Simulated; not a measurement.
# LaAgS2 (I-III-VI2 or I-V-VI2 ordering on rocksalt lattice): from bands to localised orbitals, part 3 of 3

Where do the localised orbitals of LaAgS2 (I-III-VI2 or I-V-VI2 ordering on rocksalt lattice) sit, how far are they spread, and how do the settings change that? The runs, in order: PBE, anion s p, 4×4×4; PBE, anion s p, 6×6×6; PBE, anion p, 4×4×4; PBE, metal d and anion p, 4×4×4; PBE, metal d, 4×4×4; r2SCAN, anion s p, 4×4×4; r2SCAN, metal d, 4×4×4; r2SCAN, anion p, 4×4×4; HSE06, anion s p, 4×4×4; HSE06, metal d and anion p, 4×4×4 (level, trial orbitals, Wannier mesh).

Plane waves, PAW; no spin-orbit coupling unless a run is so named. The steps go on from the part before.

## Step 10: HSE06, anion s p, 4×4×4

File input.yaml:

```yaml
crystal:
  lattice:
    - [2.1300357292, 1.2297767016, 5.9292429264]
    - [-2.1300357292, 1.2297767016, 5.9292429264]
    - [0.0, -2.4595534033, 5.9292429264]
  atoms:
    - { symbol: Ag, position: [1.0, 0.0, 0.0] }
    - { symbol: La, position: [0.5, 0.5, 0.5] }
    - { symbol: S, position: [0.2517964127, 0.2517964127, 0.2517964127] }
    - { symbol: S, position: [0.7482035873, 0.7482035873, 0.7482035873] }
kpoints:
  mp_grid: { grid: [4, 4, 4] }
  band_path:
    path:
      - [0.0, 0.0, 0.0]
      - [0.5, 0.5, 0.5]
      - [0.8046544145, 0.1953455855, 0.5]
      - [0.5, -0.1953455855, 0.1953455855]
      - [0.5, 0.0, 0.0]
      - [0.3476727927, -0.3476727927, 0.0]
      - [0.6523272073, 0.0, 0.3476727927]
      - [0.5, 0.0, 0.5]
      - [0.002604, 0.257812, 0.257812]
      - [0.026042, 0.296875, 0.296875]
      - [0.0, 0.25, 0.25]
    npoints: 1
hamiltonian:
  xc: hse06
scf:
  occupations: { method: fixed }
  n_extra_bands: 6
output:
  forces: false
  stress: false
  eigenvalues: true
  wannier:
    kmesh: [4, 4, 4]
    projections: [{ species: S, l: s, shell: 3 }, { species: S, l: p, shell: 3 }]
    minimise: true
    write_hr: true
    conv_tol: 1.0e-08
    max_iter: 3000
```

Command:

```console
$ dft run input.yaml --threads 4 --pin off --max-ram 3686MiB --backend cpu --events-out ev --progress --plain --runs-dir out
```

The log of the run, cut to the lines that bear on the results:

```text
Warning: RAYON_NUM_THREADS=4 ignored (pool sized by the plan → 4); use --threads N
[...]
La: projections on atomic orbitals take those of the free atom [Kr 4d10] 4f0 5s2 5p6 5d1 6s2, of charge +0.00 (hamiltonian.pseudopotentials.projection_atoms); the dataset's partial waves leave at most 1.9e-5 of an orbital's norm unspanned inside its sphere
scf.n_extra_bands = 6 over 21 filled bands (N_el = 42.0): the run solves 27 bands
[...]
Pseudopotentials: kind: paw
[...]
Free energy (F): -15659.400282 eV
Frozen-core exchange: fock
[...]
E sigma→0 (E₀):  -15659.400282 eV
Fermi energy:    8.601162 eV
[...]
--- Band table (eV; the first three rows and the last of 13) ---
[... band rows left out ...]
[...]
Wannier search: line search 1 of at most 3000: gauge-dependent spread (as the search counts it) 3.7685906 Å², largest recent change 1.9e-1 Å² and fall left 2.2e-3 Å² against conv_tol 1.0e-8 Å², 0 stops escaped
```

It took 4.1 min on 4 threads of Arm Neoverse N1, shared host; peak memory 1.9 GiB.

wannier.win names the bands that the functions span: 9-10, combinations of 11-21 (counted from 1; 21 are filled). Combinations are drawn from entangled bands, so such a model needn't follow any one band.

The head of wannier.spreads.toml:

```toml
omega_i_ang2 = 20.607827718850956
omega_d_ang2 = 0.02786189091515514
omega_od_ang2 = 1.812706213549888
omega_total_ang2 = 22.448395823315998
least_projectability = 0.7367924215659394
b_vectors_match_mmn = true
n_iter = 34
converged = true
rejected_fitted_steps = 0
```

The functions (centres in Å, on-site energies from the top of the filled bands):

```tsv
n	x	y	z	spread (Å²)	on-site (eV)	nearest atoms	distance (Å)
1	0.000	0.000	3.914	2.970	-4.988	S3	0.56
2	0.000	0.000	13.874	2.970	-4.988	S4	0.56
3	-0.471	0.272	4.628	2.752	-4.325	S3	0.56
4	0.471	0.272	4.628	2.752	-4.325	S3	0.56
5	0.000	-0.544	4.628	2.752	-4.325	S3	0.56
6	0.471	-0.272	13.160	2.752	-4.325	S4	0.56
7	-0.471	-0.272	13.160	2.752	-4.325	S4	0.56
8	0.000	0.544	13.160	2.752	-4.325	S4	0.56
```

## Step 11: HSE06, metal d and anion p, 4×4×4

Edit input.yaml of step 10 so:

```diff
@@ -37,3 +37,6 @@
     kmesh: [4, 4, 4]
-    projections: [{ species: S, l: s, shell: 3 }, { species: S, l: p, shell: 3 }]
+    projections:
+      - { species: Ag, l: d, shell: 4 }
+      - { species: La, l: d, shell: 5 }
+      - { species: S, l: p, shell: 3 }
     minimise: true
@@ -42 +45,5 @@
     max_iter: 3000
+  write_density: true
+  write_potential: true
+  elf: true
+  volumetric_format: npy
```

Command:

```console
$ dft run input.yaml --threads 4 --pin off --max-ram 3686MiB --backend cpu --events-out ev --progress --plain --runs-dir out
```

The log of the run, cut to the lines that bear on the results:

```text
Warning: RAYON_NUM_THREADS=4 ignored (pool sized by the plan → 4); use --threads N
[...]
La: projections on atomic orbitals take those of the free atom [Kr 4d10] 4f0 5s2 5p6 5d1 6s2, of charge +0.00 (hamiltonian.pseudopotentials.projection_atoms); the dataset's partial waves leave at most 1.9e-5 of an orbital's norm unspanned inside its sphere
scf.n_extra_bands = 6 over 21 filled bands (N_el = 42.0): the run solves 27 bands
[...]
[... 2 set-up lines as earlier in the session ...]
[...]
Free energy (F): -15659.400282 eV
Frozen-core exchange: fock
[...]
E sigma→0 (E₀):  -15659.400282 eV
Fermi energy:    8.601163 eV
[...]
--- Band table (eV; the first three rows and the last of 13) ---
[... band rows left out ...]
[...]
Wannier search: line search 1 of at most 3000: gauge-dependent spread (as the search counts it) 4.0221011 Å², largest recent change 8.3e-1 Å² and fall left 3.7e-3 Å² against conv_tol 1.0e-8 Å², 0 stops escaped
WARN: <dir> 52 periodic images of 52 elements of H(R) lie 4.88e-4 to 1.95e-3 Å beyond their element's nearest image, near the 9.77e-4 Å window within which an element is shared among its images; whether they share it moves the interpolated H(k) by 3.2e-2 eV (Frobenius norm, root mean [...]
```

Wall time 6.4 min (4 threads of Arm Neoverse N1, shared host); peak memory 1.9 GiB.

wannier.win names the bands that the functions span: 11-21, combinations of 22-35 (counted from 1; 21 are filled). Combinations are drawn from entangled bands, so such a model needn't follow any one band.

The head of wannier.spreads.toml:

```toml
omega_i_ang2 = 43.075499278088046
omega_d_ang2 = 0.006625752330949176
omega_od_ang2 = 3.688165360269878
omega_total_ang2 = 46.77029039068887
least_projectability = 0.29115857244415383
b_vectors_match_mmn = true
n_iter = 76
converged = true
rejected_fitted_steps = 0
```

The functions (centres in Å, on-site energies from the top of the filled bands):

```tsv
n	x	y	z	spread (Å²)	on-site (eV)	nearest atoms	distance (Å)
1	2.130	1.230	5.929	0.722	-3.298	Ag1	0.00
2	2.130	1.230	5.929	0.771	-3.125	Ag1	0.00
3	2.130	1.230	5.929	0.769	-3.149	Ag1	0.00
4	2.130	1.230	5.929	0.721	-3.296	Ag1	0.00
5	2.130	1.230	5.929	0.722	-3.299	Ag1	0.00
6	0.000	0.000	8.894	4.946	4.044	La2	0.00
7	0.000	0.000	8.894	7.263	5.351	La2	0.00
8	0.000	0.000	8.894	7.247	5.346	La2	0.00
9	0.000	0.000	8.894	4.962	4.039	La2	0.00
10	0.000	0.000	8.894	4.946	4.044	La2	0.00
11	-0.026	0.015	4.503	2.225	-1.429	S3	0.04
12	0.041	0.038	4.496	2.314	-1.640	S3	0.06
13	-0.012	-0.054	4.496	2.312	-1.641	S3	0.06
14	-0.026	-0.015	13.285	2.225	-1.429	S4	0.04
15	0.041	-0.038	13.292	2.314	-1.640	S4	0.06
16	-0.012	0.054	13.292	2.312	-1.641	S4	0.06
```

The least projectability is 0.29: some state is hardly reached by the trial orbitals.

## Step 12: Comparison

```tsv
run	functions	total spread (Å²)	invariant part (Å²)	mean spread (Å²)	largest miss of a band (eV)	time
PBE, anion s p, 4×4×4	8	23.964	21.976	2.996	0.47	6 s
PBE, anion s p, 6×6×6	8	30.771	28.742	3.846	0.47	8.3 s
PBE, anion p, 4×4×4	6	22.635	22.102	3.772	0.47	6.1 s
PBE, metal d and anion p, 4×4×4	16	47.082	43.469	2.943	4.38	9.1 s
PBE, metal d, 4×4×4	10	36.283	34.406	3.628	1.78	11 s
r2SCAN, anion s p, 4×4×4	8	23.623	21.627	2.953	0.42	13 s
r2SCAN, metal d, 4×4×4	10	36.019	34.144	3.602	1.75	22 s
r2SCAN, anion p, 4×4×4	6	22.241	21.737	3.707	0.44	13 s
HSE06, anion s p, 4×4×4	8	22.448	20.608	2.806	not checked	4.1 min
HSE06, metal d and anion p, 4×4×4	16	46.770	43.075	2.923	not checked	6.4 min
```

## Step 13: Summary of results

The summary covers parts 1 to 3.

| quantity | value |
| --- | --- |
| total spread, PBE, anion s p, 4×4×4 | 23.96 Å² over 8 functions |
| total spread, PBE, anion s p, 6×6×6 | 30.77 Å² over 8 functions |
| total spread, PBE, anion p, 4×4×4 | 22.63 Å² over 6 functions |
| total spread, PBE, metal d and anion p, 4×4×4 | 47.08 Å² over 16 functions |
| total spread, PBE, metal d, 4×4×4 | 36.28 Å² over 10 functions |
| total spread, r2SCAN, anion s p, 4×4×4 | 23.62 Å² over 8 functions |
| total spread, r2SCAN, metal d, 4×4×4 | 36.02 Å² over 10 functions |
| total spread, r2SCAN, anion p, 4×4×4 | 22.24 Å² over 6 functions |
| total spread, HSE06, anion s p, 4×4×4 | 22.45 Å² over 8 functions |
| total spread, HSE06, metal d and anion p, 4×4×4 | 46.77 Å² over 16 functions |
| centres of the first set | 0.57 to 0.58 Å from the nearest atom |

With PBE, anion s p, 4×4×4 the 8 functions move off the atoms, with a mean spread of 3.00 Å²; 92 % of the total is gauge invariant. The total spread goes from 23.96 Å² on 4×4×4 to 30.77 Å² on 6×6×6: finite differences in k understate it on coarse meshes, while the largest miss of a band stays at 0.47 eV. On one set and mesh the functional gives 23.96 (PBE), 23.62 (r2SCAN), 22.45 (HSE06) Å².
